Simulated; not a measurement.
# CuS: one candidate structure, part 3 of 3

Aim: relax CuS from this start, CoSn type (P6/mmm, No. 191), and see where it ends.

DFT PBE, scalar-relativistic, plane waves, PAW.

**4. Rough relaxation on the coarse mesh**

input.yaml reads:

```yaml
crystal:
  lattice:
    - [5.8625277551, 0.0, 0.0]
    - [-2.9312638775, 5.0770979663, 0.0]
    - [0.0, 0.0, 3.2575534474]
  atoms:
    - { symbol: Cu, position: [0.5, 0.0, 0.0] }
    - { symbol: Cu, position: [0.5, 0.5, 0.0] }
    - { symbol: Cu, position: [0.0, 0.5, 0.0] }
    - { symbol: S, position: [0.0, 0.0, 0.0] }
    - { symbol: S, position: [0.3333333333, 0.6666666667, 0.5] }
    - { symbol: S, position: [0.6666666667, 0.3333333333, 0.5] }
basis:
  ecutwfc: 420
kpoints:
  mp_grid: { grid: [3, 3, 6] }
hamiltonian:
  xc: pbe
scf:
  occupations: { method: gaussian, width: 0.1 }
  lower_state_search: "off"
output:
  forces: true
  stress: true
  eigenvalues: true
relax:
  adjacent_minimum: "off"
  f_tol: 0.04
  max_steps: 70
  cell: { stress_tol: 0.4 }
```

Command:

```console
$ dft run input.yaml --threads 1 --pin off --max-ram 2560MiB --backend cpu --events-out ev --progress --plain --runs-dir out
```

Log:

```text
Warning: RAYON_NUM_THREADS=1 ignored (pool sized by the plan → 1); use --threads N
Engine: dft, aarch64-unknown-linux-gnu
Pseudopotentials: kind: paw
Pseudopotential: Cu, paw, valence charge 19, recommended cutoff 420 eV (normal), Cu.paw
Pseudopotential: S, paw, valence charge 6, recommended cutoff 420 eV (normal), S.paw
Functional definition: PBE
  parameter kappa = 0.804
  parameter beta = 0.06672455060314922
  exchange = pbe_x(kappa = kappa, mu = beta*pi^2/3)
  correlation = pbe_c(beta = beta)
Crystal: 6 atoms, lattice volume = 96.960 Å³
Basis set: ecut = 420 eV, 1895 PW (Γ), exchange–correlation on 80×80×48 points (8 copies of the dense FFT grid, shifted against one another)
Bands: 45, of which v1, the nominal top of the filled ones, is band 38 counted from 1 (37 counted from 0)
Symmetry: 24 space group operations
Space group: P6/mmm (ITA 191), of the structure as read, at distance tolerance 4.6e-5 Å
k-points: 12 of 54
Non-local potential: Cu, projectors of the file, l = 0: 3, l = 1: 2, l = 2: 3, l = 3: 1
Non-local potential: S, projectors of the file, l = 0: 2, l = 1: 2, l = 2: 2
PAW form: soft (Blöchl's): semilocal exchange-correlation on the pseudo side does not see the compensation charge
PAW one-centre angular grid: Cu, 590 points (default); XC on 64 Gauss nodes
PAW one-centre angular grid: S, 110 points (default); XC on 64 Gauss nodes
Initial density: superposition of atomic densities (neutral atoms: chi_scale 0, normalization atom), corrected by the library's trained network
Initial wavefunctions: pseudopotential atomic-orbital guess
Functional: x = pbe(κ = 0.804, μ = 0.2195149727645171), c = pbe(β = 0.06672455060314922)
SCF iter   1: F=—  HF=-22580.737196 eV  |F-HF|=—  |Δ(HF+E_count)|=         —  Δρ=1.12e-2  dr2=3.27e-1  ethr=1.77e-3  ⟨swp⟩=6.4  Hψ=2088  notcnv=0  defer=3
preconditioner: auto → LDOS  [insulator: Δε(μ)=0.169 eV  Ē_g=8.585 eV  σ=0.100 eV  W_gap=0.68  n_scr=32 (ndim 8)  ℏωp=26.9 eV  f_vac=0.016  D(μ)=5.41/eV (n_scr^D=56)  ε∞_Penn≈10.8  β→1.0]
SCF iter   2: F=—  HF=-22580.711136 eV  |F-HF|=—  |Δ(HF+E_count)|=   2.61e-2  Δρ=4.81e-3  dr2=2.75e-2  ethr=4.36e-4  ⟨swp⟩=1.1  Hψ=637  notcnv=0  defer=11
SCF iter   3: F=—  HF=-22580.707734 eV  |F-HF|=—  |Δ(HF+E_count)|=   3.40e-3  Δρ=2.49e-3  dr2=5.43e-3  ethr=3.66e-5  ⟨swp⟩=2.0  Hψ=784  notcnv=0  defer=11
SCF iter   4: F=—  HF=-22580.707198 eV  |F-HF|=—  |Δ(HF+E_count)|=   5.36e-4  Δρ=1.42e-3  dr2=1.60e-3  ethr=7.24e-6  ⟨swp⟩=2.0  Hψ=790  notcnv=0  defer=11
SCF iter   5: F=—  HF=-22580.707004 eV  |F-HF|=—  |Δ(HF+E_count)|=   1.94e-4  Δρ=4.62e-4  dr2=2.40e-4  ethr=2.13e-6  ⟨swp⟩=2.0  Hψ=627  notcnv=0  defer=11
SCF iter   6: F=—  HF=-22580.706988 eV  |F-HF|=—  |Δ(HF+E_count)|=   1.58e-5  Δρ=1.50e-4  dr2=1.70e-5  ethr=3.20e-7  ⟨swp⟩=1.0  Hψ=509  notcnv=0  defer=11
SCF iter   7: F=—  HF=-22580.707078 eV  |F-HF|=—  |Δ(HF+E_count)|=   9.04e-5  Δρ=1.72e-5  dr2=2.21e-7  ethr=2.27e-8  ⟨swp⟩=2.2  Hψ=683  notcnv=0  defer=11
SCF iter   8: F=-22580.707079 eV  HF=-22580.707079 eV  |F-HF|=6.22e-9  |Δ(HF+E_count)|=   6.18e-8  Δρ=3.64e-6  dr2=7.67e-9  ethr=1.33e-10  ⟨swp⟩=9.0  Hψ=2159  notcnv=0
SCF 1 converged in 8 iterations: F = -22580.707079 eV  dr2 = 7.67e-9
relax step   1: F+E_penalty+E_count = -22580.70707857 eV  Δ(F+E_penalty+E_count) = +0.000e0 eV  max|allowed force component| = 4.163e-17 eV/Å  Δτ_max = 0.0000 Å  P = +0.713 GPa  Ω = 96.960 Å³  (8 SCF iters, dr2 threshold 1.00e-7 eV, accepted)
Crystal: 6 atoms, lattice volume = 97.300 Å³
Initial density: handed on by an earlier stage of this run
Initial wavefunctions: those handed on with the density
iter 1 solved again at ethr=6.03e-7 eV; its pass at ethr=3.10e-3 eV (dr2=4.52e-4 eV) is discarded
SCF iter   1: F=—  HF=-22580.708721 eV  |F-HF|=—  |Δ(HF+E_count)|=         —  Δρ=7.23e-4  dr2=3.61e-4  ethr=6.03e-7  ⟨swp⟩=2.0  Hψ=2193  notcnv=0
preconditioner: auto → LDOS  [metal: Δε(μ)=0.016 eV  Ē_g=8.505 eV  σ=0.100 eV  W_gap=0.09  n_scr=32 (ndim 8)  ℏωp=26.9 eV  f_vac=0.019  D(μ)=5.58/eV (n_scr^D=56)  β→1.0]
SCF iter   2: F=—  HF=-22580.708769 eV  |F-HF|=—  |Δ(HF+E_count)|=   4.85e-5  Δρ=3.76e-4  dr2=7.49e-5  ethr=4.81e-7  ⟨swp⟩=2.0  Hψ=819  notcnv=0
SCF iter   3: F=—  HF=-22580.708764 eV  |F-HF|=—  |Δ(HF+E_count)|=   5.48e-6  Δρ=3.21e-4  dr2=6.93e-5  ethr=9.98e-8  ⟨swp⟩=2.0  Hψ=951  notcnv=0
SCF iter   4: F=—  HF=-22580.708755 eV  |F-HF|=—  |Δ(HF+E_count)|=   8.92e-6  Δρ=1.65e-4  dr2=1.96e-5  ethr=9.24e-8  ⟨swp⟩=1.0  Hψ=540  notcnv=0
SCF iter   5: F=—  HF=-22580.708752 eV  |F-HF|=—  |Δ(HF+E_count)|=   2.99e-6  Δρ=4.29e-5  dr2=1.32e-6  ethr=2.61e-8  ⟨swp⟩=2.6  Hψ=720  notcnv=0
SCF iter   6: F=-22580.708752 eV  HF=-22580.708752 eV  |F-HF|=1.59e-8  |Δ(HF+E_count)|=   1.89e-7  Δρ=5.60e-6  dr2=2.04e-8  ethr=8.00e-10  ⟨swp⟩=4.8  Hψ=1893  notcnv=0
SCF 2 converged in 6 iterations: F = -22580.708752 eV  dr2 = 2.04e-8
relax step   2: F+E_penalty+E_count = -22580.70875186 eV  Δ(F+E_penalty+E_count) = -1.673e-3 eV  max|allowed force component| = 1.619e-17 eV/Å  Δτ_max = 0.0000 Å  P = +0.332 GPa  Ω = 97.300 Å³  energy of the carried Pulay correction = -1.285e-4 eV  (6 SCF iters, dr2 threshold 6.00e-7 eV, accepted)
Crystal: 6 atoms, lattice volume = 97.582 Å³
Basis set: ecut = 420 eV, 1907 PW (Γ), exchange–correlation on 80×80×48 points (8 copies of the dense FFT grid, shifted against one another)
iter 1 solved again at ethr=1.34e-6 eV; its pass at ethr=3.10e-3 eV (dr2=1.01e-3 eV) is discarded
SCF iter   1: F=—  HF=-22580.710065 eV  |F-HF|=—  |Δ(HF+E_count)|=         —  Δρ=1.06e-3  dr2=9.17e-4  ethr=1.34e-6  ⟨swp⟩=2.5  Hψ=2363  notcnv=0
preconditioner: auto → LDOS  [metal: Δε(μ)=0.025 eV  Ē_g=8.487 eV  σ=0.100 eV  W_gap=0.14  n_scr=32 (ndim 8)  ℏωp=26.8 eV  f_vac=0.020  D(μ)=5.97/eV (n_scr^D=68)  β→1.0]
SCF iter   2: F=—  HF=-22580.709952 eV  |F-HF|=—  |Δ(HF+E_count)|=   1.13e-4  Δρ=6.01e-4  dr2=4.08e-4  ethr=1.22e-6  ⟨swp⟩=2.0  Hψ=815  notcnv=0
SCF iter   3: F=—  HF=-22580.710008 eV  |F-HF|=—  |Δ(HF+E_count)|=   5.62e-5  Δρ=1.17e-4  dr2=1.93e-5  ethr=5.44e-7  ⟨swp⟩=2.0  Hψ=812  notcnv=0
SCF iter   4: F=—  HF=-22580.710010 eV  |F-HF|=—  |Δ(HF+E_count)|=   1.89e-6  Δρ=1.96e-4  dr2=2.70e-5  ethr=2.58e-8  ⟨swp⟩=2.0  Hψ=951  notcnv=0
SCF iter   5: F=—  HF=-22580.710006 eV  |F-HF|=—  |Δ(HF+E_count)|=   4.22e-6  Δρ=3.37e-5  dr2=1.45e-6  ethr=2.58e-8  ⟨swp⟩=2.0  Hψ=720  notcnv=0
SCF iter   6: F=-22580.710005 eV  HF=-22580.710006 eV  |F-HF|=2.61e-7  |Δ(HF+E_count)|=   6.05e-8  Δρ=1.67e-5  dr2=2.24e-7  ethr=8.00e-10  ⟨swp⟩=3.8  Hψ=1493  notcnv=0
SCF 3 converged in 6 iterations: F = -22580.710005 eV  dr2 = 2.24e-7
relax step   3: F+E_penalty+E_count = -22580.71000534 eV  Δ(F+E_penalty+E_count) = -1.253e-3 eV  max|allowed force component| = 5.089e-17 eV/Å  Δτ_max = 0.0000 Å  P = -0.098 GPa  Ω = 97.582 Å³  energy of the carried Pulay correction = -2.482e-4 eV  (6 SCF iters, dr2 threshold 6.00e-7 eV, accepted)
Initial wavefunctions: pseudopotential atomic-orbital guess (no wavefunctions were taken with the density)
iter 1 solved again at ethr=1.54e-7 eV; its pass at ethr=3.10e-3 eV (dr2=1.16e-4 eV) is discarded
SCF iter   1: F=—  HF=-22580.709700 eV  |F-HF|=—  |Δ(HF+E_count)|=         —  Δρ=2.04e-4  dr2=1.03e-6  ethr=1.54e-7  ⟨swp⟩=3.0  Hψ=3427  notcnv=0
preconditioner: auto → LDOS  [metal: Δε(μ)=0.031 eV  Ē_g=8.485 eV  σ=0.100 eV  W_gap=0.17  n_scr=32 (ndim 8)  ℏωp=26.8 eV  f_vac=0.020  D(μ)=5.86/eV (n_scr^D=68)  β→1.0]
SCF iter   2: F=—  HF=-22580.710205 eV  |F-HF|=—  |Δ(HF+E_count)|=   5.05e-4  Δρ=5.24e-5  dr2=1.90e-6  ethr=1.38e-9  ⟨swp⟩=2.0  Hψ=964  notcnv=0
SCF iter   3: F=—  HF=-22580.710205 eV  |F-HF|=—  |Δ(HF+E_count)|=   2.60e-7  Δρ=1.57e-5  dr2=1.22e-7  ethr=1.38e-9  ⟨swp⟩=2.0  Hψ=938  notcnv=0
SCF iter   4: F=—  HF=-22580.710205 eV  |F-HF|=—  |Δ(HF+E_count)|=   3.81e-8  Δρ=8.73e-6  dr2=6.19e-8  ethr=1.63e-10  ⟨swp⟩=2.0  Hψ=953  notcnv=0
SCF iter   5: F=—  HF=-22580.710205 eV  |F-HF|=—  |Δ(HF+E_count)|=   5.41e-9  Δρ=4.62e-6  dr2=1.81e-8  ethr=8.25e-11  ⟨swp⟩=1.0  Hψ=540  notcnv=0
SCF iter   6: F=-22580.710205 eV  HF=-22580.710205 eV  |F-HF|=1.47e-9  |Δ(HF+E_count)|=   2.04e-9  Δρ=1.23e-6  dr2=1.37e-9  ethr=5.12e-12  ⟨swp⟩=3.7  Hψ=1902  notcnv=0
SCF 4 converged in 6 iterations: F = -22580.710205 eV  dr2 = 1.37e-9
relax step   4: F+E_penalty+E_count = -22580.71020462 eV  Δ(F+E_penalty+E_count) = -1.993e-4 eV  max|allowed force component| = 6.862e-17 eV/Å  Δτ_max = 0.0000 Å  P = -0.099 GPa  Ω = 97.582 Å³  stress off target by 1.71e-1 GPa  SCF on the basis re-selected at this cell (its energy is not comparable with the rows above)  (6 SCF iters)
basis re-selected at this cell: Δ(F+E_penalty+E_count) = -1.993e-4 eV, ΔP = -0.001 GPa vs the last step (what re-selecting the basis moved, of the pressure what is left beyond the Pulay correction that the steps carried, after the strain that the cell walked since its last selection, with what the two solves' SCF thresholds leave and, on support functions, any second-order correction that the steps lacked; it is no measure of the basis error at this ecutwfc). This SCF's stress stands 1.71e-1 GPa from its target on what of the cell is left free (relax.cell.stress_tol is 4.00e-1 GPa) and its largest allowed force component is 6.86e-17 eV/Å (relax.f_tol is 4.00e-2 eV/Å): within both
SCF converged after 6 iterations
Free energy (F): -22580.710205 eV
Harris-Foulkes:  -22580.710205 eV  (|F-HF|=1.47e-9)
Internal energy: -22580.680917 eV  (E = F + TS)
E sigma→0 (E₀):  -22580.695561 eV
Entropy (-TS):   -0.029288 eV (-4.881 meV/atom)
Fermi energy:    9.543977 eV
--- Per-component energies (eV) ---
  E_band       = -1425.621679
  E_kinetic    = 1214.012992
  E_local      = -17060.349336  (includes V_loc(G=0)·N_el)
  E_nonlocal   = 1272.354534
  E_hartree    = 7571.891272
  E_xc         = -554.877985
  E_vxc        = -602.314031  (∫ρ·V_xc dr)
  E_paw        = -6802.000176  (= ΣΔE_a)
  E_vpaw       = -1393.103531  (= ΣTr[D̂ρ^β])
  E_aug_tail   = 0.000903  (compensation charges beyond the density's cutoff)
  E_ewald      = -8221.713119
  E_smearing   = -0.029288  (= −TS)
  E_closure    = 0.000000  (closes the sum)
  Σ components = -22580.710205   (vs F -22580.710205, Δ=0.00e0)
--- Forces (eV/Å), atoms counted from 1 ---
  atom   1  Cu     0.00000000     0.00000000     0.00000000
  atom   2  Cu    -0.00000000    -0.00000000     0.00000000
  atom   3  Cu     0.00000000    -0.00000000     0.00000000
  atom   4  S     -0.00000000     0.00000000     0.00000000
  atom   5  S      0.00000000    -0.00000000     0.00000000
  atom   6  S     -0.00000000     0.00000000    -0.00000000
  max |Σ_I F_I| component: 4.63e-18 eV/Å
--- Stress (GPa, compression-positive) ---
       -0.171451       0.000000       0.000000
        0.000000      -0.171451       0.000000
        0.000000       0.000000       0.044451
  P = ⅓ Tr σ = -0.0995 GPa (-0.995 kbar)
--- Band table (eV; the first three rows and the last of 12) ---
  k-point 0: bands = ["-102.9331", "-102.9322", "-102.9322", "-60.4340", "-60.4211", "-60.4211", "-60.4006", "-60.3993", "-60.3993", "-60.1325", "-60.1325", "-60.1277", "-5.2366", "-3.7762", "-1.9618", "3.1955", "3.1955", "4.4371", "5.4307", "5.4307", "5.7659", "6.3891", "6.3891", "6.6120", "6.6120", "7.0298", "7.1534", "7.1534", "7.1796", "7.1796", "7.1884", "7.3175", "7.5890", "8.1226", "8.1226", "8.7055", "8.7055", "10.5027", "11.3485", "12.1879", "14.5709", "16.5102", "16.9208", "16.9208", "17.0759"]
  k-point 1: bands = ["-102.9331", "-102.9322", "-102.9322", "-60.4339", "-60.4211", "-60.4211", "-60.4012", "-60.3998", "-60.3998", "-60.1324", "-60.1324", "-60.1277", "-4.9700", "-3.6575", "-1.8348", "3.5316", "3.5316", "4.2930", "4.5504", "5.2521", "5.2521", "6.4309", "6.4309", "6.7621", "6.7621", "6.8763", "7.1383", "7.1383", "7.1900", "7.1900", "7.2768", "7.3166", "7.5911", "8.0305", "8.0305", "9.1040", "9.1040", "9.4088", "9.8230", "13.6048", "14.5474", "14.5474", "16.9245", "17.1712", "17.1712"]
  k-point 2: bands = ["-102.9330", "-102.9321", "-102.9321", "-60.4338", "-60.4210", "-60.4210", "-60.4024", "-60.4009", "-60.4009", "-60.1324", "-60.1324", "-60.1276", "-4.2982", "-3.3975", "-1.5995", "2.5695", "3.9287", "4.4413", "4.4413", "4.9619", "4.9619", "6.4770", "6.4770", "6.8474", "6.8474", "6.9879", "7.1974", "7.2100", "7.2100", "7.4111", "7.4111", "7.4248", "7.5953", "7.6690", "7.6690", "7.7922", "8.3468", "9.8687", "9.8687", "12.2441", "12.2441", "15.4280", "16.1409", "16.1409", "17.1378"]
  k-point 11: bands = ["-102.9325", "-102.9325", "-102.9321", "-60.4273", "-60.4273", "-60.4209", "-60.4022", "-60.4022", "-60.4015", "-60.1324", "-60.1300", "-60.1300", "-3.5480", "-3.5480", "-1.4118", "2.3334", "2.3334", "4.3440", "4.9604", "4.9604", "5.2394", "6.3028", "6.3028", "6.5935", "7.0322", "7.0322", "7.0720", "7.0720", "7.1870", "7.1948", "7.2266", "7.2266", "7.2615", "7.6575", "9.0484", "9.0484", "9.2054", "9.2054", "10.2744", "10.4452", "14.0345", "14.0345", "16.7766", "16.7766", "16.9822"]
--- Relaxed structure (3 steps of the walk, 3 accepted, 1 SCFs on fresh bases) ---
  F+E_penalty+E_count = -22580.71020462 eV   max|allowed force component| = 6.862e-17 eV/Å   (the final SCF, on the basis selected at the relaxed cell)
  cell:  # Å, volume = 97.5817 Å³
    - [5.853434679379227, -2.8822828201713205e-11, 1.4336556688616758e-34]
    - [-2.926717339664652, 5.069223131749642, 8.133217026523392e-36]
    - [1.2518322611862242e-34, 5.121131977580008e-35, 3.288637375450322]
  atoms:
    - { symbol: Cu, position: [0.49999999999999994, 4.0389678347315804e-28, -4.577847392619389e-35] }
    - { symbol: Cu, position: [0.5, 0.5, 1.5498990051245015e-35] }
    - { symbol: Cu, position: [2.7755575615628914e-17, 0.5000000000000001, 9.03252400337458e-36] }
    - { symbol: S, position: [1.281803101733422e-35, 3.161139751501586e-36, -9.751020230915736e-36] }
    - { symbol: S, position: [0.33333333333333337, 0.6666666666666667, 0.5] }
    - { symbol: S, position: [0.6666666666666667, 0.33333333333333337, 0.5] }
```

Wall time 15 s (1 thread of Arm Neoverse V1, shared host); peak memory 0.37 GiB.

Relaxation path:

| step | energy from step 1 (eV/cell) | largest force component (eV/Å) | pressure (GPa) | volume (Å³) |
| --- | --- | --- | --- | --- |
| 1 | 0.0000 | 0.0000 | 0.71 | 96.96 |
| 2 | -0.0017 | 0.0000 | 0.33 | 97.30 |
| 3 | -0.0029 | 0.0000 | -0.10 | 97.58 |
| 4 | -0.0031 | 0.0000 | -0.10 | 97.58 |

Step 1 is the start. Step 4 repeats the geometry before it on a plane-wave basis chosen anew for that cell, so its energy need not be comparable with the rows above.

|  | before | after | change |
| --- | --- | --- | --- |
| a (Å) | 5.863 | 5.853 | -0.2 % |
| b (Å) | 5.863 | 5.853 | -0.2 % |
| c (Å) | 3.258 | 3.289 | +1.0 % |
| volume (Å³/atom) | 16.16 | 16.26 | +0.6 % |
| shortest distance (Å) | 2.349 | 2.358 | +0.4 % |
| space group (0.01 Å) | P6/mmm | P6/mmm | same |

The run keeps the 24 symmetry operations of the start, so it could not have lowered the symmetry.

**5. The relaxation**

input.yaml reads:

```yaml
crystal:
  lattice:
    - [5.8534346794, 0.0, 0.0]
    - [-2.9267173397, 5.0692231317, 0.0]
    - [0.0, 0.0, 3.2886373755]
  atoms:
    - { symbol: Cu, position: [0.5, 0.0, 0.0] }
    - { symbol: Cu, position: [0.5, 0.5, 0.0] }
    - { symbol: Cu, position: [0.0, 0.5, 0.0] }
    - { symbol: S, position: [0.0, 0.0, 0.0] }
    - { symbol: S, position: [0.3333333333, 0.6666666667, 0.5] }
    - { symbol: S, position: [0.6666666667, 0.3333333333, 0.5] }
basis:
  ecutwfc: 420
kpoints:
  mp_grid: { grid: [6, 6, 12] }
hamiltonian:
  xc: pbe
scf:
  occupations: { method: gaussian, width: 0.1 }
output:
  forces: true
  stress: true
  eigenvalues: true
relax:
  adjacent_minimum: "off"
  f_tol: 0.01
  max_steps: 80
  cell: { stress_tol: 0.05 }
```

Command:

```console
$ dft run input.yaml --threads 1 --pin off --max-ram 2560MiB --backend cpu --events-out ev --progress --plain --runs-dir out
```

Log, cut to the lines that bear on the results:

```text
Warning: RAYON_NUM_THREADS=1 ignored (pool sized by the plan → 1); use --threads N
[...]
[... 4 set-up lines as earlier in the session ...]
[...]
Crystal: 6 atoms, lattice volume = 97.582 Å³
[...]
  cell:  # Å, volume = 97.7884 Å³
    - [5.90102843877343, -6.52976076450061e-34, 0.0]
    - [-2.950514219386715, 5.110440536432216, 0.0]
    - [0.0, 0.0, 3.2426590958046244]
  atoms:
    - { symbol: Cu, position: [0.5, 5.2767507585067314e-36, 0.0] }
    - { symbol: Cu, position: [0.5, 0.5, 0.0] }
    - { symbol: Cu, position: [0.0, 0.5, 0.0] }
    - { symbol: S, position: [5.554727307476092e-35, 1.1292246623204409e-34, 0.0] }
    - { symbol: S, position: [0.3333333333333333, 0.6666666666666667, 0.5] }
    - { symbol: S, position: [0.6666666666666667, 0.3333333333333333, 0.5] }
```

Run time: 55 s. Hardware: 1 thread of Arm Neoverse V1, shared host; peak memory 0.44 GiB.

Step by step:

```csv
step,energy from step 1 (eV/cell),largest force component (eV/Å),pressure (GPa),volume (Å³)
1,0.0000,0.0000,-0.28,97.58
2,-0.0010,0.0000,-0.15,97.52
3,-0.0025,0.0000,-0.01,97.79
4,-0.0025,0.0000,-0.01,97.79
```

Step 1 is the start. Step 4 repeats the geometry before it on a plane-wave basis chosen anew for that cell, so its energy need not be comparable with the rows above.

|  | before | after | change |
| --- | --- | --- | --- |
| a (Å) | 5.853 | 5.901 | +0.8 % |
| b (Å) | 5.853 | 5.901 | +0.8 % |
| c (Å) | 3.289 | 3.243 | -1.4 % |
| volume (Å³/atom) | 16.26 | 16.30 | +0.2 % |
| shortest distance (Å) | 2.358 | 2.352 | -0.3 % |
| space group (0.01 Å) | P6/mmm | P6/mmm | same |

The run keeps the 24 symmetry operations of the start, so it could not have lowered the symmetry.

**6. The same system, input altered**

input.yaml reads:

```yaml
crystal:
  lattice:
    - [5.9010284388, 0.0, 0.0]
    - [-2.9505142194, 5.1104405364, 0.0]
    - [0.0, 0.0, 3.2426590958]
  atoms:
    - { symbol: Cu, position: [0.5, 0.0, 0.0] }
    - { symbol: Cu, position: [0.5, 0.5, 0.0] }
    - { symbol: Cu, position: [0.0, 0.5, 0.0] }
    - { symbol: S, position: [0.0, 0.0, 0.0] }
    - { symbol: S, position: [0.3333333333, 0.6666666667, 0.5] }
    - { symbol: S, position: [0.6666666667, 0.3333333333, 0.5] }
basis:
  ecutwfc: "400 K"
kpoints:
  mp_grid: { grid: [6, 6, 12] }
hamiltonian:
  xc: pbe
scf:
  occupations: { method: gaussian, width: 0.1 }
  max_iter: 60
output:
  forces: true
  eigenvalues: true
  stress: true
```

Command:

```console
$ dft run input.yaml --threads 1 --pin off --max-ram 2560MiB --backend cpu --events-out ev --progress --plain --runs-dir out
```

Log:

```text
Error: inconsistent input (basis.ecutwfc, kpoints): the smallest per-k basis holds n_pw = 0 plane waves (k-point 1, counted from 0 among those solved) but the deck needs at least 39 band(s) per channel, and no run solves more bands than the smallest per-k basis has plane waves; raise basis.ecutwfc until the smallest per-k basis, which caps the automatic band count, holds at least 39 plane waves
```

Run time: 0.07 s. Hardware: 1 thread of Arm Neoverse V1, shared host; peak memory 0.073 GiB.

**7. Reading the log**

Nothing was computed: the input was turned down at the start. The line that matters: «inconsistent input (basis.ecutwfc, kpoints): the smallest per-k basis holds n_pw = 0 plane waves (k-point 1, counted from 0 among those solved) but the deck needs at least 39 band(s) per channel ...»

Look at the input: basis.ecutwfc is 400 K. The unit is at fault. At this value the smallest basis holds 0 plane waves, fewer than the 39 bands to be solved.

The cure: set basis.ecutwfc to 420.

**8. Results**

This closing draws on all 3 parts. Changes of volume or cell count from the first structure of part 1.

Formation energies count from the elements, computed with the same settings in runs not shown here.

```
                          quantity                                                                       value
                              cell  a = 5.901 Å, b = 5.901 Å, c = 3.243 Å, α = 90.00°, β = 90.00°, γ = 120.00°
                       space group                                                            P6/mmm (No. 191)
                            volume                                                               16.30 Å³/atom
                   gap on the mesh                                                                none (metal)
formation energy from the elements                                                              +0.152 eV/atom
```

What this shows: The space group stayed P6/mmm, and from the first guess the volume went from 16.33 to 16.30 Å³/atom. The formation energy of +0.15 eV/atom is positive, so the elements lie lower than this structure; another structure of the compound can lie lower. A spin-polarised run here lost its starting moments, which speaks against magnetism, though one start doesn't rule it out.
